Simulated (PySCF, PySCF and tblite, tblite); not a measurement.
# C6H6F2O: conformers and averaged spectra, part 2 of 3

PySCF and tblite. Atoms count from 0. The steps go on from the part before.

## (5) Shieldings, conformer 2: PBE0/pcSseg-1

The job: settings as JSON, then the geometry in Å.

```
{"job": {"xc": "PBE0", "basis": "pcSseg-1", "kind": "nmr", "pop": false}, "charge": 0, "multiplicity": 1}
C      3.367132    -0.843370    -0.262157
C      2.184723    -0.788829    -0.089332
C      0.743201    -0.749888     0.130346
F      0.141363    -1.743263    -0.595243
F      0.461541    -1.054390     1.432721
C      0.166849     0.617817    -0.242844
C     -1.254854     0.884240     0.263040
C     -2.240400    -0.227531     0.071910
O     -1.528732     1.943557     0.759240
H      4.404746    -0.874659    -0.418274
H      0.821955     1.396755     0.153267
H      0.163169     0.687833    -1.333842
H     -2.181466    -0.631893    -0.935735
H     -2.008211    -1.032862     0.768135
H     -3.245431     0.131389     0.276856
```

Log:

```text
coarse grid: 13496 points
cycle   1  E = -506.1837783517  dE =  1.417e+00  |g| = 1.078e+00  |ddm| = 3.616e+00
cycle   2  E = -505.6457595942  dE =  5.380e-01  |g| = 2.023e+00  |ddm| = 3.045e+00
cycle   3  E = -506.3855935935  dE = -7.398e-01  |g| = 2.908e-01  |ddm| = 2.409e+00
cycle   4  E = -506.4020550781  dE = -1.646e-02  |g| = 9.617e-02  |ddm| = 2.778e-01
cycle   5  E = -506.4034271033  dE = -1.372e-03  |g| = 4.256e-02  |ddm| = 7.870e-02
cycle   6  E = -506.4037936912  dE = -3.666e-04  |g| = 1.417e-02  |ddm| = 3.462e-02
cycle   7  E = -506.4038385385  dE = -4.485e-05  |g| = 4.307e-03  |ddm| = 1.127e-02
cycle   8  E = -506.4038418645  dE = -3.326e-06  |g| = 8.249e-04  |ddm| = 3.802e-03
final grid: 133896 points
cycle   9  E = -506.4840694807  dE = -4.038e-05  |g| = 1.286e-02  |ddm| = 4.927e-02
cycle  10  E = -506.4839887291  dE =  8.075e-05  |g| = 2.463e-02  |ddm| = 2.890e-02
cycle  11  E = -506.4841006782  dE = -1.119e-04  |g| = 2.287e-03  |ddm| = 2.030e-02
cycle  12  E = -506.4841016971  dE = -1.019e-06  |g| = 4.988e-04  |ddm| = 2.038e-03
cycle  13  E = -506.4841017247  dE = -2.763e-08  |g| = 2.884e-04  |ddm| = 5.032e-04
cycle  14  E = -506.4841017428  dE = -1.802e-08  |g| = 1.055e-04  |ddm| = 2.382e-04
cycle  15  E = -506.4841017450  dE = -2.215e-09  |g| = 1.891e-05  |ddm| = 7.251e-05
cycle  16  E = -506.4841017451  dE = -7.219e-11  |g| = 3.981e-06  |ddm| = 1.880e-05
converged SCF energy = -506.4841017451

GIAO shielding tensors (ppm)
atom      isotropic    diamagn.    paramagn.     s11        s22        s33       span
  0 C      101.571     257.429    -155.858     34.886     39.824    230.003    195.117
  1 C      105.379     254.814    -149.435      3.945     10.004    302.188    298.243
  2 C       69.565     238.765    -169.200     51.102     67.734     89.858     38.756
  3 F      271.123     475.573    -204.450    147.795    317.474    348.099    200.304
  4 F      277.999     475.573    -197.574    163.607    333.517    336.874    173.267
  5 C      127.643     255.683    -128.040    108.482    122.371    152.077     43.595
  6 C      -17.857     247.101    -264.958   -110.473    -42.987     99.890    210.363
  7 C      154.101     252.582     -98.481    134.018    140.237    188.047     54.029
  8 O     -364.241     397.047    -761.288   -959.696   -438.110    305.082   1264.778
  9 H       29.359      33.246      -3.887     24.760     24.880     38.438     13.678
 10 H       28.695      31.671      -2.976     24.937     29.513     31.634      6.697
 11 H       28.655      31.039      -2.384     26.988     27.709     31.267      4.280
 12 H       29.201      30.148      -0.946     25.453     30.210     31.941      6.488
 13 H       28.962      29.688      -0.726     24.971     30.774     31.140      6.169
 14 H       29.650      27.725       1.925     26.244     27.452     35.255      9.011
```

Wall time 19 s (1 thread of Arm Neoverse V2, shared host); peak memory 0.83 GiB.

Key values: HOMO -7.56 eV, LUMO -0.75 eV; dipole 2.81 D.

## (6) Shieldings, conformer 3: PBE0/pcSseg-1

The job: settings as JSON, then the geometry in Å.

```
{"job": {"xc": "PBE0", "basis": "pcSseg-1", "kind": "nmr", "pop": false}, "charge": 0, "multiplicity": 1}
C     -2.267202     1.368918    -0.001126
C     -1.632681     0.367685    -0.164440
C     -0.940490    -0.898162    -0.383361
F     -1.834092    -1.923972    -0.224823
F     -0.533751    -0.991931    -1.685503
C      0.241529    -1.136081     0.559291
C      1.518816    -0.363278     0.232739
C      1.343557     1.061295    -0.207360
O      2.591351    -0.888341     0.358128
H     -2.794696     2.263082     0.155535
H     -0.067768    -0.874177     1.574793
H      0.479099    -2.203245     0.539999
H      0.692230     1.597560     0.478316
H      2.314226     1.547558    -0.260303
H      0.885456     1.081078    -1.194918
```

Log:

```text
coarse grid: 13496 points
cycle   1  E = -506.1810201726  dE =  1.421e+00  |g| = 1.083e+00  |ddm| = 3.617e+00
cycle   2  E = -505.6288374149  dE =  5.522e-01  |g| = 2.048e+00  |ddm| = 2.913e+00
cycle   3  E = -506.3842500023  dE = -7.554e-01  |g| = 2.938e-01  |ddm| = 2.279e+00
cycle   4  E = -506.4009537454  dE = -1.670e-02  |g| = 1.004e-01  |ddm| = 2.764e-01
cycle   5  E = -506.4024312565  dE = -1.478e-03  |g| = 4.819e-02  |ddm| = 8.398e-02
cycle   6  E = -506.4029295576  dE = -4.983e-04  |g| = 1.395e-02  |ddm| = 3.781e-02
cycle   7  E = -506.4029717858  dE = -4.223e-05  |g| = 4.193e-03  |ddm| = 1.141e-02
cycle   8  E = -506.4029748674  dE = -3.082e-06  |g| = 8.122e-04  |ddm| = 3.709e-03
final grid: 133896 points
cycle   9  E = -506.4823357855  dE = -4.464e-05  |g| = 1.284e-02  |ddm| = 5.451e-02
cycle  10  E = -506.4822561437  dE =  7.964e-05  |g| = 2.453e-02  |ddm| = 2.770e-02
cycle  11  E = -506.4823666685  dE = -1.105e-04  |g| = 2.277e-03  |ddm| = 1.937e-02
cycle  12  E = -506.4823676628  dE = -9.943e-07  |g| = 5.648e-04  |ddm| = 1.939e-03
cycle  13  E = -506.4823677044  dE = -4.152e-08  |g| = 3.141e-04  |ddm| = 5.983e-04
cycle  14  E = -506.4823677263  dE = -2.198e-08  |g| = 1.103e-04  |ddm| = 2.699e-04
cycle  15  E = -506.4823677287  dE = -2.341e-09  |g| = 1.961e-05  |ddm| = 7.584e-05
cycle  16  E = -506.4823677288  dE = -7.867e-11  |g| = 4.212e-06  |ddm| = 1.936e-05
converged SCF energy = -506.4823677288

GIAO shielding tensors (ppm)
atom      isotropic    diamagn.    paramagn.     s11        s22        s33       span
  0 C      100.059     257.843    -157.783     33.449     39.268    227.461    194.013
  1 C      103.509     266.247    -162.738      5.201      7.085    298.243    293.042
  2 C       69.563     235.186    -165.623     53.861     65.841     88.987     35.125
  3 F      262.520     469.125    -206.605    158.038    296.323    333.199    175.161
  4 F      278.197     474.331    -196.134    165.269    327.349    341.973    176.704
  5 C      127.444     254.346    -126.902    104.312    128.414    149.606     45.294
  6 C      -16.580     248.135    -264.715   -109.726    -42.715    102.701    212.426
  7 C      153.756     252.897     -99.141    136.639    141.336    183.294     46.655
  8 O     -363.365     395.706    -759.072   -958.702   -438.933    307.538   1266.240
  9 H       29.240      33.760      -4.520     24.636     24.951     38.133     13.497
 10 H       28.678      29.895      -1.217     26.635     27.886     31.514      4.879
 11 H       28.523      30.843      -2.320     24.913     28.562     32.095      7.181
 12 H       28.920      31.216      -2.295     24.870     30.648     31.243      6.373
 13 H       29.581      28.678       0.903     26.186     27.575     34.982      8.795
 14 H       29.013      30.305      -1.292     25.135     30.631     31.274      6.139
```

Wall time 20 s (1 thread of Arm Neoverse V2, shared host); peak memory 0.83 GiB.

This run: HOMO -7.64 eV, LUMO -0.74 eV; dipole 3.78 D.

## (7) Shieldings, conformer 4: PBE0/pcSseg-1

The job: settings as JSON, then the geometry in Å.

```
{"job": {"xc": "PBE0", "basis": "pcSseg-1", "kind": "nmr", "pop": false}, "charge": 0, "multiplicity": 1}
C     -2.100639     1.379982    -0.202388
C     -1.658562     0.339265     0.188786
C     -1.170385    -0.943304     0.683022
F     -1.410246    -1.052026     2.016232
F     -1.895572    -1.958255     0.111681
C      0.316410    -1.179963     0.383589
C      1.171722    -0.017754     0.885887
C      1.596620     0.945181    -0.187414
O      1.474922     0.093803     2.041063
H     -2.469322     2.300039    -0.548722
H      0.603297    -2.094216     0.908981
H      0.422420    -1.317377    -0.692479
H      0.733929     1.265668    -0.767039
H      2.090621     1.805739     0.254951
H      2.290370     0.441206    -0.858558
```

Log:

```text
coarse grid: 13496 points
cycle   1  E = -506.1784464053  dE =  1.426e+00  |g| = 1.084e+00  |ddm| = 3.593e+00
cycle   2  E = -505.6442970655  dE =  5.341e-01  |g| = 2.028e+00  |ddm| = 2.717e+00
cycle   3  E = -506.3839620714  dE = -7.397e-01  |g| = 2.876e-01  |ddm| = 2.097e+00
cycle   4  E = -506.4000734783  dE = -1.611e-02  |g| = 9.651e-02  |ddm| = 2.633e-01
cycle   5  E = -506.4014716439  dE = -1.398e-03  |g| = 4.400e-02  |ddm| = 7.929e-02
cycle   6  E = -506.4018771411  dE = -4.055e-04  |g| = 1.360e-02  |ddm| = 3.553e-02
cycle   7  E = -506.4019178720  dE = -4.073e-05  |g| = 4.170e-03  |ddm| = 1.080e-02
cycle   8  E = -506.4019209272  dE = -3.055e-06  |g| = 7.918e-04  |ddm| = 3.474e-03
final grid: 133896 points
cycle   9  E = -506.4812230791  dE = -3.512e-05  |g| = 1.294e-02  |ddm| = 4.177e-02
cycle  10  E = -506.4811405436  dE =  8.254e-05  |g| = 2.491e-02  |ddm| = 2.638e-02
cycle  11  E = -506.4812542254  dE = -1.137e-04  |g| = 2.286e-03  |ddm| = 1.865e-02
cycle  12  E = -506.4812552410  dE = -1.016e-06  |g| = 5.090e-04  |ddm| = 1.859e-03
cycle  13  E = -506.4812552728  dE = -3.181e-08  |g| = 2.913e-04  |ddm| = 5.472e-04
cycle  14  E = -506.4812552915  dE = -1.866e-08  |g| = 1.038e-04  |ddm| = 2.390e-04
cycle  15  E = -506.4812552936  dE = -2.087e-09  |g| = 1.677e-05  |ddm| = 6.891e-05
cycle  16  E = -506.4812552936  dE = -5.684e-11  |g| = 4.043e-06  |ddm| = 1.758e-05
converged SCF energy = -506.4812552936

GIAO shielding tensors (ppm)
atom      isotropic    diamagn.    paramagn.     s11        s22        s33       span
  0 C       99.880     257.452    -157.572     32.875     36.877    229.889    197.014
  1 C      105.654     264.388    -158.734      8.956     10.386    297.621    288.665
  2 C       70.827     238.788    -167.961     52.399     68.445     91.638     39.240
  3 F      270.847     471.089    -200.242    165.816    309.013    337.712    171.897
  4 F      261.423     470.623    -209.200    138.458    313.178    332.634    194.175
  5 C      130.918     254.528    -123.610    111.832    132.465    148.458     36.626
  6 C      -17.154     248.872    -266.025   -109.932    -42.832    101.303    211.235
  7 C      150.554     252.566    -102.012    129.550    133.362    188.750     59.200
  8 O     -376.787     397.811    -774.598  -1008.148   -455.354    333.140   1341.288
  9 H       29.332      33.717      -4.385     24.562     25.060     38.373     13.811
 10 H       28.782      30.294      -1.511     26.547     27.516     32.284      5.737
 11 H       28.615      31.834      -3.219     26.090     28.647     31.108      5.017
 12 H       28.589      31.812      -3.223     25.114     28.926     31.728      6.614
 13 H       29.639      29.338       0.301     26.727     27.325     34.865      8.138
 14 H       29.495      29.271       0.224     26.569     28.402     33.514      6.945
```

Wall time 20 s (1 thread of Arm Neoverse V2, shared host); peak memory 0.83 GiB.

Key values: HOMO -7.63 eV, LUMO -0.96 eV; dipole 4.06 D.

## (8) Boltzmann average: properties at PBE0/pcSseg-1

The job: settings as JSON, then the geometry in Å.

```
{"job": {"study": "conf", "smiles": "C#CC(F)(F)CC(C)=O", "search": {"seed": 1167, "n_embed": 90, "ff_keep": 18, "window": 5.0, "nmax": 10, "temps": [200, 250, 273.15, 298.15, 320], "t_ref": 298.15, "order": 0.002, "w0": 100.0}, "level": {"nmr": {"xc": "PBE0", "basis": "pcSseg-1"}}, "kind": "conf"}, "charge": 0, "multiplicity": 1}
C      3.367132    -0.843370    -0.262157
C      2.184723    -0.788829    -0.089332
C      0.743201    -0.749888     0.130346
F      0.141363    -1.743263    -0.595243
F      0.461541    -1.054390     1.432721
C      0.166849     0.617817    -0.242844
C     -1.254854     0.884240     0.263040
C     -2.240400    -0.227531     0.071910
O     -1.528732     1.943557     0.759240
H      4.404746    -0.874659    -0.418274
H      0.821955     1.396755     0.153267
H      0.163169     0.687833    -1.333842
H     -2.181466    -0.631893    -0.935735
H     -2.008211    -1.032862     0.768135
H     -3.245431     0.131389     0.276856
```

Log:

```text
conformer  sym    E(xTB)   E(DFT)   G(298.15 K)  weight  dipole/D
    1     C1      0.000    0.240    0.180   0.3299    1.053
    2     C1      1.077    0.000    0.000   0.4469    2.815
    3     C1      1.750    0.676    0.600   0.1624    3.784
    4     C1      2.135    1.452    1.182   0.0608    4.059

mean shielding (ppm) by class
class atoms           200 K      250 K   273.15 K   298.15 K      320 K
  0 C  0            100.076     99.942       99.9     99.863     99.837
  1 C  1            106.231    106.228    106.219    106.206    106.194
  2 C  2             69.233     69.242     69.251     69.262     69.273
  3 F  3,4          272.096    271.731    271.592    271.459    271.355
  4 C  5            128.344     128.43    128.464    128.497    128.524
  5 C  6            -18.018    -17.981    -17.963    -17.945    -17.929
  6 C  7            153.314    153.207    153.164    153.123     153.09
  7 O  8           -368.906   -369.319   -369.463   -369.596   -369.697
  8 H  9             29.335     29.331     29.329     29.328     29.327
  9 H  10,11         28.679     28.678     28.677     28.677     28.676
 10 H  12,13,14       29.28     29.277     29.276     29.275     29.273
```

The search (ETKDG and KDG, MMFF94s, GFN2-xTB) embedded 90 structures, kept 5 distinct ones after the force field and 4 after xTB; 4 were carried on (window 5.0 kcal/mol at the search's own energies). Energies: PBE0/pcSseg-1 with D3(BJ).

Conformer by conformer (298 K):

```tsv
no.	group	mirror pair	ΔE xTB	ΔE DFT	ΔG	weight (%)	μ (D)	F3–C2–C5–C6 (°)	C2–C5–C6–O8 (°)	A, B, C (GHz)
1	C1	yes	0.00	0.24	0.18	33.0	1.05	-180	86	2.23, 1.37, 1.07
2	C1	yes	1.08	0.00	0.00	44.7	2.81	72	136	3.10, 1.07, 0.95
3	C1	yes	1.75	0.68	0.60	16.2	3.78	162	-141	2.40, 1.25, 1.00
4	C1	yes	2.13	1.45	1.18	6.1	4.06	-71	79	2.21, 1.32, 1.08
```

Energies in kcal/mol. ΔG holds xTB vibrations and rotation, symmetry numbers and mirror pairs.

Weights (%) by temperature:

```tsv
no.	200 K	250 K	273 K	298 K	320 K
2	55.3	49.1	46.8	44.7	43.1
1	31.3	32.6	32.9	33.0	33.0
3	11.2	14.2	15.2	16.2	17.0
4	2.2	4.1	5.1	6.1	6.9
```

Other ways of weighting, at the same temperature:

```tsv
scheme	2	1	3	4	mean μ (D)
DFT free energy	45	33	16	6	2.47
DFT energy, symmetry counted	48	32	15	4	2.45
DFT energy alone	48	32	15	4	2.45
xTB energy, symmetry counted	13	81	4	2	1.46
xTB free energy	12	81	4	3	1.47
lowest conformer only	100	0	0	0	2.81
equal weights	25	25	25	25	2.93
conformers found from three starts alone	58	42	0	0	2.07
```

Shifts against references run at the same level (19F CFCl3 170.9, 17O H2O 336.1, 1H TMS 31.72, 13C TMS 186.9 ppm of shielding), by class of atoms, at 298 K:

```tsv
atoms	environment	no. 2	no. 1	no. 3	average
C6	ketone carbonyl carbon	204.8	205.8	203.5	204.9
C2	propargylic fully substituted sp3 carbon bonded to 2 F	117.4	118.5	117.4	117.7
C0	terminal alkyne carbon	85.4	89.5	86.9	87.1
C1	alkyne carbon	81.5	78.2	83.4	80.7
C5	sp3 CH2 α to a carbonyl	59.3	57.2	59.5	58.4
C7	methyl carbon α to a carbonyl	32.8	35.0	33.2	33.8
H10, H11	hydrogen on an sp3 CH2 α to a carbonyl	3.04	3.00	3.12	3.04
H12, H13, H14	hydrogen on a methyl carbon α to a carbonyl	2.45	2.38	2.54	2.44
H9	hydrogen on a terminal alkyne carbon	2.36	2.39	2.48	2.39
F3, F4	fluorine of a CF2 group	-103.6	-97.8	-99.4	-100.5
O8	ketone oxygen	700.3	714.7	699.4	705.7
```

Effective distances for nuclear Overhauser effects, ⟨r⁻⁶⟩^(−1/6) over all pairs of two classes (Å): H10···H12 3.21; H9···H12 4.93.

## (9) Shieldings, conformer 1: HCTH407/pcSseg-1 in water

The job: settings as JSON, then the geometry in Å.

```
{"job": {"xc": "HCTH407", "basis": "pcSseg-1", "solvent": "water", "kind": "nmr", "pop": false}, "charge": 0, "multiplicity": 1}
C     -2.617477    -0.012045     1.345789
C     -1.921095     0.169886     0.390666
C     -1.083471     0.405863    -0.775416
F     -1.821224     0.301349    -1.922415
F     -0.627353     1.697645    -0.780450
C      0.104295    -0.561075    -0.854709
C      0.941714    -0.463150     0.418891
C      2.084535     0.504304     0.337748
O      0.671790    -1.108272     1.396209
H     -3.214910    -0.188012     2.190635
H     -0.304033    -1.568938    -0.949341
H      0.687914    -0.305083    -1.739855
H      2.580994     0.582697     1.300956
H      2.797798     0.163613    -0.410853
H      1.716109     1.481170     0.030231
```

Log:

```text
coarse grid: 13496 points
cycle   1  E = -506.6088147593  dE =  1.219e+00  |g| = 1.206e+00  |ddm| = 3.677e+00
cycle   2  E = -505.6232394948  dE =  9.856e-01  |g| = 2.535e+00  |ddm| = 3.247e+00
cycle   3  E = -506.8208240238  dE = -1.198e+00  |g| = 4.797e-01  |ddm| = 2.663e+00
cycle   4  E = -506.8701585675  dE = -4.933e-02  |g| = 1.391e-01  |ddm| = 4.237e-01
cycle   5  E = -506.8717257117  dE = -1.567e-03  |g| = 1.027e-01  |ddm| = 1.411e-01
cycle   6  E = -506.8741062518  dE = -2.381e-03  |g| = 2.999e-02  |ddm| = 7.901e-02
cycle   7  E = -506.8742974105  dE = -1.912e-04  |g| = 8.682e-03  |ddm| = 2.621e-02
cycle   8  E = -506.8743113987  dE = -1.399e-05  |g| = 2.072e-03  |ddm| = 6.883e-03
cycle   9  E = -506.8743122529  dE = -8.542e-07  |g| = 3.580e-04  |ddm| = 2.083e-03
final grid: 133896 points
cycle  10  E = -506.9461039116  dE = -1.409e-04  |g| = 1.281e-02  |ddm| = 8.920e-02
cycle  11  E = -506.9460322043  dE =  7.171e-05  |g| = 2.386e-02  |ddm| = 2.561e-02
cycle  12  E = -506.9461251437  dE = -9.294e-05  |g| = 4.952e-03  |ddm| = 1.882e-02
cycle  13  E = -506.9461296357  dE = -4.492e-06  |g| = 7.306e-04  |ddm| = 3.641e-03
cycle  14  E = -506.9461297201  dE = -8.436e-08  |g| = 2.781e-04  |ddm| = 7.175e-04
cycle  15  E = -506.9461297365  dE = -1.638e-08  |g| = 6.656e-05  |ddm| = 2.578e-04
cycle  16  E = -506.9461297371  dE = -6.577e-10  |g| = 4.024e-05  |ddm| = 7.423e-05
cycle  17  E = -506.9461297375  dE = -3.756e-10  |g| = 1.165e-05  |ddm| = 3.153e-05
converged SCF energy = -506.9461297375

GIAO shielding tensors (ppm)
atom      isotropic    diamagn.    paramagn.     s11        s22        s33       span
  0 C      100.831     256.021    -155.189     34.740     38.338    229.416    194.675
  1 C      109.228     262.454    -153.226     15.509     17.763    294.412    278.904
  2 C       63.142     240.485    -177.343     50.546     60.115     78.764     28.218
  3 F      254.541     470.476    -215.935    135.540    305.528    322.554    187.014
  4 F      263.451     476.733    -213.283    156.663    299.989    333.701    177.039
  5 C      127.099     254.441    -127.343    104.369    131.174    145.754     41.385
  6 C      -21.154     249.940    -271.094   -102.874    -57.546     96.957    199.831
  7 C      149.178     252.176    -102.998    125.389    132.916    189.228     63.838
  8 O     -296.565     403.616    -700.180   -835.992   -367.123    313.420   1149.412
  9 H       29.015      34.307      -5.292     24.182     24.751     38.114     13.932
 10 H       28.837      30.545      -1.708     26.734     27.551     32.227      5.492
 11 H       27.796      31.874      -4.078     25.110     28.120     30.158      5.047
 12 H       29.813      28.921       0.892     26.873     27.681     34.885      8.012
 13 H       28.957      28.218       0.739     25.855     28.165     32.851      6.996
 14 H       28.635      30.771      -2.136     25.196     29.864     30.843      5.647
```

Wall time 16 s (1 thread of Arm Neoverse V2, shared host); peak memory 0.76 GiB.

Key values: HOMO -6.18 eV, LUMO -2.06 eV; dipole 1.47 D.

## (10) Single-point energy, conformer 1: wB97X/6-31+G* in water

The job, as its differences from that of step 9:

```diff
@@ -1,2 +1,2 @@
-{"job": {"xc": "HCTH407", "basis": "pcSseg-1", "solvent": "water", "kind": "nmr", "pop": false}, "charge": 0, "multiplicity": 1}
+{"job": {"xc": "wB97X", "basis": "6-31+G*", "solvent": "water", "kind": "sp"}, "charge": 0, "multiplicity": 1}
 C     -2.617477    -0.012045     1.345789
```

Log:

```text
coarse grid: 13496 points
cycle   1  E = -506.7938635799  dE =  1.724e+00  |g| = 1.083e+00  |ddm| = 1.077e+01
cycle   2  E = -506.7090535838  dE =  8.481e-02  |g| = 1.373e+00  |ddm| = 1.306e+01
cycle   3  E = -507.0363626178  dE = -3.273e-01  |g| = 1.024e-01  |ddm| = 1.130e+01
cycle   4  E = -507.0384781393  dE = -2.116e-03  |g| = 5.239e-02  |ddm| = 9.365e-01
cycle   5  E = -507.0390445173  dE = -5.664e-04  |g| = 1.354e-02  |ddm| = 4.525e-01
cycle   6  E = -507.0390859369  dE = -4.142e-05  |g| = 4.639e-03  |ddm| = 1.230e-01
cycle   7  E = -507.0390926202  dE = -6.683e-06  |g| = 1.064e-03  |ddm| = 6.412e-02
final grid: 133896 points
cycle   8  E = -506.9874536582  dE = -1.122e-04  |g| = 9.621e-03  |ddm| = 1.074e+00
cycle   9  E = -506.9874557279  dE = -2.070e-06  |g| = 1.012e-02  |ddm| = 1.415e-01
cycle  10  E = -506.9874712206  dE = -1.549e-05  |g| = 7.471e-04  |ddm| = 2.531e-02
cycle  11  E = -506.9874713859  dE = -1.653e-07  |g| = 4.911e-04  |ddm| = 1.904e-02
cycle  12  E = -506.9874714561  dE = -7.018e-08  |g| = 1.474e-04  |ddm| = 5.416e-03
cycle  13  E = -506.9874714628  dE = -6.749e-09  |g| = 4.613e-05  |ddm| = 1.885e-03
cycle  14  E = -506.9874714644  dE = -1.548e-09  |g| = 1.281e-05  |ddm| = 6.500e-04
cycle  15  E = -506.9874714645  dE = -6.423e-11  |g| = 6.822e-06  |ddm| = 1.526e-04
converged SCF energy = -506.9874714645
```

It took 13 s on 1 thread of Arm Neoverse V2, shared host; peak memory 0.69 GiB.

Key values: HOMO -10.18 eV, LUMO 1.30 eV; dipole 1.69 D.

(Part 2 of 3 ends here.)
